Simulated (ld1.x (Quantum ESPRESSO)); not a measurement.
# A PAW potential for dysprosium, from input to tests

Aim: build the potential from the settings below, then test how well it stands in for the atom: other configurations, scattering, ghost states and the plane-wave cutoff that it needs.

Method: ld1.x (Quantum ESPRESSO) 7.5, LDA (PZ), scalar-relativistic.

## Step 1: Starting point

The settings as typed:

| Quantity | Value |
| --- | --- |
| element | dysprosium (Dy, Z = 66) |
| type | PAW |
| frozen core | [Xe] 4f9 |
| valence charge | 3 |
| reference configuration | 5d1 6s1.5 6p0 (charge +0.5) |
| partial waves | 6s (bound): rcut 3.20, rcutus 3.60 bohr; 6s channel at -0.15 Ry: rcut 3.20, rcutus 3.60 bohr; 6p (bound, empty): rcut 4.20, rcutus 4.50 bohr; 6p channel at 0.2 Ry: rcut 4.20, rcutus 4.50 bohr; 5d (bound): rcut 2.80, rcutus 3.00 bohr; 5d channel at 2.35 Ry: rcut 2.80, rcutus 3.00 bohr |
| local potential | all-electron potential smoothed inside 2.30 bohr (lloc = -1) |
| core correction | Bessel-smoothed model core inside 3.10 bohr |
| augmentation charge | PSQ, inside the norm-conserving radii |

## Step 2: Generation

Input file Dy.in:

```
 &input
   title='Dy', zed=66., rel=1, dft='PZ', iswitch=3,
   config='[Xe] 4f9 5d1 6s1.5 6p0',
   nld=3, rlderiv=4.90, eminld=-3.0, emaxld=5.0, deld=0.02
 /
 &inputp
   pseudotype=3, lpaw=.true., tm=.true., lloc=-1, rcloc=2.30,
   nlcc=.true., new_core_ps=.true., rcore=3.10,
   which_augfun='PSQ', rmatch_augfun_nc=.true.,
   file_pseudopw='Dy.UPF', file_wfcaegen='ae.wfc', file_wfcncgen='nc.wfc', file_beta='beta', file_chi='chi', file_wfcusgen='us.wfc'
 /
6
6S  1  0   1.50   0.00  3.20  3.60  0.0
6S  1  0   0.00  -0.15  3.20  3.60  0.0
6P  2  1   0.00   0.00  4.20  4.50  0.0
6P  2  1   0.00   0.20  4.20  4.50  0.0
5D  3  2   1.00   0.00  2.80  3.00  0.0
5D  3  2   0.00   2.35  2.80  3.00  0.0
 &test
   configts(1)='5d1 6s1.5 6p0'
 /
```

Command:

```console
$ ld1.x < Dy.in > Dy.out
```

The output, Dy.out (without the banner and most projector matrices):

```text
     Program LD1 v.7.5
     --------------------------- All-electron run ----------------------------

     Dy
     scalar relativistic calculation

     atomic number is 66.00
     dft =PZ   lsd =0 sic =0 latt =0  beta=0.20 tr2=1.0E-14
     Exchange-correlation= PZ
                           (   1   1   0   0   0   0   0)
     mesh =1265 r(mesh) = 100.51885 a.u. xmin = -7.00 dx = 0.01250
     1 Ry =  13.60569312 eV, c = 137.03599908

     n l     nl                  e(Ry)          e(Ha)          e(eV)
     1 0     1S 1( 2.00)     -3941.2203     -1970.6102    -53623.0345
     2 0     2S 1( 2.00)      -657.0122      -328.5061     -8939.1062
     2 1     2P 1( 6.00)      -583.2698      -291.6349     -7935.7900
     3 0     3S 1( 2.00)      -146.8393       -73.4197     -1997.8507
     3 1     3P 1( 6.00)      -124.2041       -62.1021     -1689.8831
     4 0     4S 1( 2.00)       -29.6174       -14.8087      -402.9658
     4 1     4P 1( 6.00)       -22.1519       -11.0759      -301.3915
     3 2     3D 1(10.00)       -95.0376       -47.5188     -1293.0520
     5 0     5S 1( 2.00)        -4.1213        -2.0606       -56.0731
     5 1     5P 1( 6.00)        -2.3321        -1.1660       -31.7292
     4 2     4D 1(10.00)       -11.9828        -5.9914      -163.0339
     4 3     4F 1( 9.00)        -0.9188        -0.4594       -12.5008
     5 2     5D 1( 1.00)        -0.3948        -0.1974        -5.3717
     6 0     6S 1( 1.50)        -0.5165        -0.2582        -7.0268
     6 1     6P 1( 0.00)        -0.2636        -0.1318        -3.5865

     final scf error:  5.8E-15 reached in  29 iterations

     Etot =  -24298.181127 Ry,  -12149.090564 Ha, -330593.595864 eV

     Ekin =   26210.977237 Ry,   13105.488618 Ha,  356618.512738 eV
     Encl =  -59435.612745 Ry,  -29717.806372 Ha, -808662.707583 eV
     Eh   =    9435.727477 Ry,    4717.863739 Ha,  128379.612449 eV
     Exc  =    -509.273097 Ry,    -254.636548 Ha,   -6929.013468 eV

     normalization and overlap integrals

     s(1S/1S) =  1.000000  <r> =   0.0211  <r2> =    0.0006  r(max) =   0.0134
     s(2S/2S) =  1.000000  <r> =   0.0898  <r2> =    0.0095  r(max) =   0.0760
     s(2P/2P) =  1.000000  <r> =   0.0795  <r2> =    0.0077  r(max) =   0.0614
     s(3S/3S) =  1.000000  <r> =   0.2348  <r2> =    0.0630  r(max) =   0.2145
     s(3P/3P) =  1.000000  <r> =   0.2336  <r2> =    0.0632  r(max) =   0.2118
     s(4S/4S) =  1.000000  <r> =   0.5297  <r2> =    0.3167  r(max) =   0.4955
     s(4P/4P) =  1.000000  <r> =   0.5610  <r2> =    0.3582  r(max) =   0.5145
     s(3D/3D) =  1.000000  <r> =   0.2122  <r2> =    0.0529  r(max) =   0.1734
     s(5S/5S) =  1.000000  <r> =   1.2813  <r2> =    1.8485  r(max) =   1.1449
     s(5P/5P) =  1.000000  <r> =   1.5089  <r2> =    2.5913  r(max) =   1.2974
     s(4D/4D) =  1.000000  <r> =   0.6079  <r2> =    0.4289  r(max) =   0.5341
     s(4F/4F) =  1.000000  <r> =   0.8167  <r2> =    0.8811  r(max) =   0.5341
     s(5D/5D) =  1.000000  <r> =   2.6545  <r2> =    8.5663  r(max) =   1.9114
     s(6S/6S) =  1.000000  <r> =   3.6760  <r2> =   15.2629  r(max) =   3.1910
     s(6P/6P) =  1.000000  <r> =   4.8796  <r2> =   27.0033  r(max) =   4.2011

     ------------------------ End of All-electron run ------------------------

     --------------------- Generating PAW atomic setup --------------------

      Generating local potential from pseudized AE potential:
      Matching radius rcloc =   2.3000

      Local pseudo, rcloc= 2.306 Estimated cut-off energy=     4.58 Ry

      Computing core charge for nlcc:

       r > 3.11 : true rho core
      Core charge pseudized with two Bessel functions
      Integrated core pseudo-charge :   3.49
      Wfc-us  6S rcutus= 3.616  Estimated cut-off energy=     3.57 Ry
      Wfc-us  6S rcutus= 3.616  Estimated cut-off energy=     4.33 Ry
      Wfc-us  6P rcutus= 4.528  Estimated cut-off energy=     3.72 Ry
      Wfc-us  6P rcutus= 4.528  Estimated cut-off energy=     4.98 Ry
      Wfc-us  5D rcutus= 3.035  Estimated cut-off energy=    12.51 Ry
      Wfc-us  5D rcutus= 3.035  Estimated cut-off energy=    12.19 Ry

     Required augmentation: PSQ   radius:    4.500000

     Q pseudized with Bessel functions
     Expected ecutrho=      54.4961 due to l1=  2   l2=  2

     Estimated PAW energy = -510.393124 Ryd

     The PAW screened D coefficients
     1.18920     0.95971     0.00000     0.00000     0.00000     0.00000
     0.95971     0.77696     0.00000     0.00000     0.00000     0.00000
     0.00000     0.00000     0.29278     0.29411     0.00000     0.00000
     0.00000     0.00000     0.29411     0.30207     0.00000     0.00000
     0.00000     0.00000     0.00000     0.00000    -0.15860    -0.01147
     0.00000     0.00000     0.00000     0.00000    -0.01147     0.35429

     The PAW descreened D coefficients (US)
     0.46382     0.32439     0.00000     0.00000     0.00000     0.00000
     0.32439     0.22748     0.00000     0.00000     0.00000     0.00000
     0.00000     0.00000     0.21769     0.11354     0.00000     0.00000
     0.00000     0.00000     0.11354     0.05199     0.00000     0.00000
     0.00000     0.00000     0.00000     0.00000     1.02641     1.10313
     0.00000     0.00000     0.00000     0.00000     1.10313     1.45534

     ------------------- End of pseudopotential generation -------------------

     [... the all-electron block is printed once more ...]


     Computing logarithmic derivative in   4.91167
     Computing logarithmic derivative in   4.91167
     Computing the partial wave expansion
     R is outside the sphere for l=    0 j= 0.00
     R is outside the sphere for l=    0 j= 0.00
     R is outside the sphere for l=    1 j= 0.00
     R is outside the sphere for l=    1 j= 0.00
     R is outside the sphere for l=    2 j= 0.00
     R is outside the sphere for l=    2 j= 0.00

     ---------------------- Testing the pseudopotential ----------------------

     Dy
     scalar relativistic calculation

     atomic number is 66.00   valence charge is  3.00
     dft = SLA  PZ   NOGX NOGC   lsd =0 sic =0 latt =0  beta=0.20 tr2=1.0E-14
     mesh =1265 r(mesh) = 100.51885 xmin = -7.00 dx = 0.01250

     n l     nl             e AE (Ry)        e PS (Ry)    De AE-PS (Ry)
     3 2     5D   1( 1.00)       -0.39481       -0.39481        0.00000
     1 0     6S   1( 1.50)       -0.51646       -0.51646        0.00000
     2 1     6P   1( 0.00)       -0.26360       -0.26360        0.00000

     eps = 3.0E-17  iter =  3

     Etot =  -24298.181127 Ry,  -12149.090564 Ha, -330593.595864 eV
     Etotps =  -510.393125 Ry,    -255.196562 Ha,   -6944.252226 eV

     Ekin =       9.497613 Ry,       4.748806 Ha,     129.221607 eV
     Encl =     -12.342571 Ry,      -6.171285 Ha,    -167.929228 eV
     Ehrt =       1.724929 Ry,       0.862464 Ha,      23.468854 eV
     Ecxc =    -509.273096 Ry,    -254.636548 Ha,   -6929.013458 eV
     (Ecc =      -2.269872 Ry,      -1.134936 Ha,     -30.883182 eV)

     ---------------------- End of pseudopotential test ----------------------
```

Run time: 2.5 s. Hardware: 1 thread, shared host. (Generation and the later configuration tests together.)

All-electron and pseudo partial waves u(r) = r·R(r), from the program's wave files:

```
r (bohr)    6s AE   6s PS
   0.225  -0.0723  0.0707
   0.450   0.1676  0.1404
   0.675  -0.0815  0.2081
   0.900  -0.2669  0.2729
   1.125  -0.2615  0.3339
   1.350  -0.1386  0.3903
   1.575   0.0261  0.4412
   1.800   0.1879  0.4860
   2.025   0.3260  0.5241
   2.250   0.4335  0.5551
   2.475   0.5105  0.5785
   2.700   0.5606  0.5941
   2.925   0.5881  0.6017
   3.150   0.5972  0.6011
   3.375   0.5920  0.5925
   3.600   0.5760  0.5760
   3.825   0.5521  0.5521
   4.050   0.5227  0.5227
   4.275   0.4897  0.4897
   4.500   0.4548  0.4548
   4.725   0.4192  0.4192
   4.950   0.3838  0.3838
   5.175   0.3494  0.3494
   5.400   0.3164  0.3164
   5.625   0.2852  0.2852
   5.850   0.2560  0.2560
```

## Step 3: Configuration tests

Input file Dy.test.in:

```
 &input
   title='Dy', zed=66., rel=1, dft='PZ', iswitch=2,
   config='[Xe] 4f9 5d1 6s1.5 6p0'
 /
 &test
   file_pseudo='Dy.UPF', nconf=10,
   configts(1)='5d1 6s1.5 6p0',
   configts(2)='5d1 6s2 6p0',
   configts(3)='5d1 6s1 6p0',
   configts(4)='5d1 6s0 6p0',
   configts(5)='5d1 6s1 6p1',
   configts(6)='5d2 6s1 6p0',
   configts(7)='5d0 6s2 6p1',
   configts(8)='5d1.5 6s1.5 6p0',
   configts(9)='5d1 6s1.5 6p0', lsdts(9)=1,
   configts(10)='5d1 6s2 6p0', lsdts(10)=1
 /
```

Command:

```console
$ ld1.x < Dy.test.in > Dy.test.out
```

The log of this run is not shown; its spin-polarised tests are left out, since the frozen open f shell can't follow them.

2 tests gave no usable energy difference (5d0 6s2 6p1; 5d1.5 6s1.5 6p0); the test run stopped with "negative rho".

Excitation and ionisation energies from 5d1 6s1.5 6p0, with the error of the potential. The frozen-core shift comes from a second all-electron run, not shown, with the core orbitals held at their reference shape; it is that run's ΔE less the relaxed one.

| valence configuration | charge | ΔE all-electron (eV) | error AE − PS (meV) | frozen-core shift (meV) |
| --- | --- | --- | --- | --- |
| 5d1 6s2 6p0 | 0 | -2.851 | 0.0 | +0.1 |
| 5d1 6s1 6p0 | +1 | 4.203 | -3.5 | +3.6 |
| 5d1 6s0 6p0 | +2 | 16.914 | -49 | +50 |
| 5d1 6s1 6p1 | 0 | 0.259 | -0.2 | +0.5 |
| 5d2 6s1 6p0 | 0 | -0.741 | -31 | +31 |

## Step 4: Logarithmic derivatives

Taken from the files of the generation run. The phase is arctan(r·u′/u) with u = r·R, unwrapped, with energies in Ry. A pole is an energy at which the radial function vanishes at the test radius. The pseudo phase is shifted by a multiple of π to meet the all-electron one at the reference energy. Levels narrower than the energy grid can be missing from the poles. Where the grid stepped over a known ghost or core level, its pole and its step of π were put in at the level's energy. The last column is the largest difference on the grid between −1 and +1 Ry.

| channel | radius (bohr) | reference (Ry) | poles AE | poles PS | window around the reference with phases within 0.05 rad (Ry) | largest difference near zero (rad) |
| --- | --- | --- | --- | --- | --- | --- |
| s | 4.91 | -0.52 | -0.29, 1.91 | -2.56, -0.29, 1.88, 4.30 | -2.6 to 2.7 | 0.005 |
| p | 4.91 | -0.26 | -2.33, 0.22, 2.59 | 0.22, 2.60 | -2.3 to 1.1 | 0.010 |
| d | 4.91 | -0.39 | -0.33, 1.22, 3.85 | -0.33, 1.22, 3.79 | below 4.7 | 0.033 |

Phases (rad) along the scan:

```
E (Ry)    d AE    d PS    s AE    s PS
 -3.00   1.449   1.449   1.442   4.583
 -2.52   1.437   1.437   1.427   1.427
 -2.04   1.420   1.420   1.405   1.405
 -1.56   1.394   1.394   1.367   1.367
 -1.08   1.347   1.347   1.274   1.274
 -0.60   1.164   1.164  -0.273  -0.273
 -0.12  -1.840  -1.841  -1.673  -1.673
  0.36  -3.291  -3.325  -1.971  -1.971
  0.84  -4.574  -4.578  -4.068  -4.072
  1.32  -4.736  -4.738  -4.586  -4.588
  1.80  -4.862  -4.863  -4.696  -4.700
  2.28  -5.411  -5.411  -4.764  -4.775
  2.76  -7.590  -7.593  -4.852  -4.902
  3.24  -7.774  -7.777  -5.163  -6.872
  3.72  -7.840  -7.846  -7.451  -7.743
  4.20  -7.888  -7.900  -7.732  -7.841
  4.68  -7.946  -7.989  -7.804  -7.907
```

## Step 5: Plane-wave convergence, by spherical Bessel functions

A separate test, outside the generator: the pseudo-atom's Hamiltonian at the reference potential is diagonalised in spherical Bessel functions j_l(qr) that vanish at 20 bohr, with q² up to the cutoff.

All-electron valence levels (Ry): 6s -0.5165, 6p -0.2636, 5d -0.3948. The lowest levels of each channel (Ry) by cutoff; the last column sums, over occupied levels, occupation times the distance from the level at 400 Ry. A positive value at high cutoff is not a bound level.

```
cutoff (Ry)     s #1     s #2     p #1     d #1    f #1  Σ f·Δε (mRy)
          8  -1.9255  -0.5164  -0.2636  -0.3860  0.0200           8.9
         10  -2.2699  -0.5165  -0.2636  -0.3940  0.0200           0.8
         12  -2.4343  -0.5165  -0.2636  -0.3946  0.0200           0.2
         15  -2.5084  -0.5165  -0.2636  -0.3946  0.0200           0.2
        400  -2.5642  -0.5165  -0.2636  -0.3948  0.0200           0.0
```

The sum stays within 10 mRy from 8 Ry and within 1 mRy from 10 Ry. The sum leaves out empty levels, which can need more. Ghost test: ghost state, bound below the all-electron valence or empty levels of the same l: s at -34.9 eV.

## Step 6: Results

| quantity | value |
| --- | --- |
| cutoffs for 10 and 1 mRy, occupied levels | 8 Ry and 10 Ry |
| bound ghosts | s at -34.89 eV |
| largest test error (AE − PS) | -49 meV, for 5d1 6s0 6p0 (2 tests unsolved) |
| largest phase difference near zero energy, channels read | 0.033 rad |
| lowest eigenvalue of the overlap (Bessel basis) | 0.239 (s) |
| density cutoff estimated by the generator | 54 Ry |

What this shows: It has a bound ghost (s), a state that the atom doesn't have, and that rules the file out. The worst unpolarised test, 5d1 6s0 6p0, is off by 49 meV on 16.9 eV; by total energies transferability rates as fair where solved. Freezing the core accounts for most of it. The test run broke off, so later configurations gave nothing; the verdict rests on few tests. It counts as soft on the atom at that tolerance, with 8 Ry needed at the looser tolerance. The slowest occupied level is 5d: taken alone it needs 10 Ry to come within 1 mRy, against 6 Ry or less for 6s. Near zero energy the largest phase difference among the channels read is 0.03 rad, in the d channel. The pseudo curves have a pole with no partner nearby in the atom's: s at -2.56 Ry. All of this concerns the isolated atom, not yet a solid.
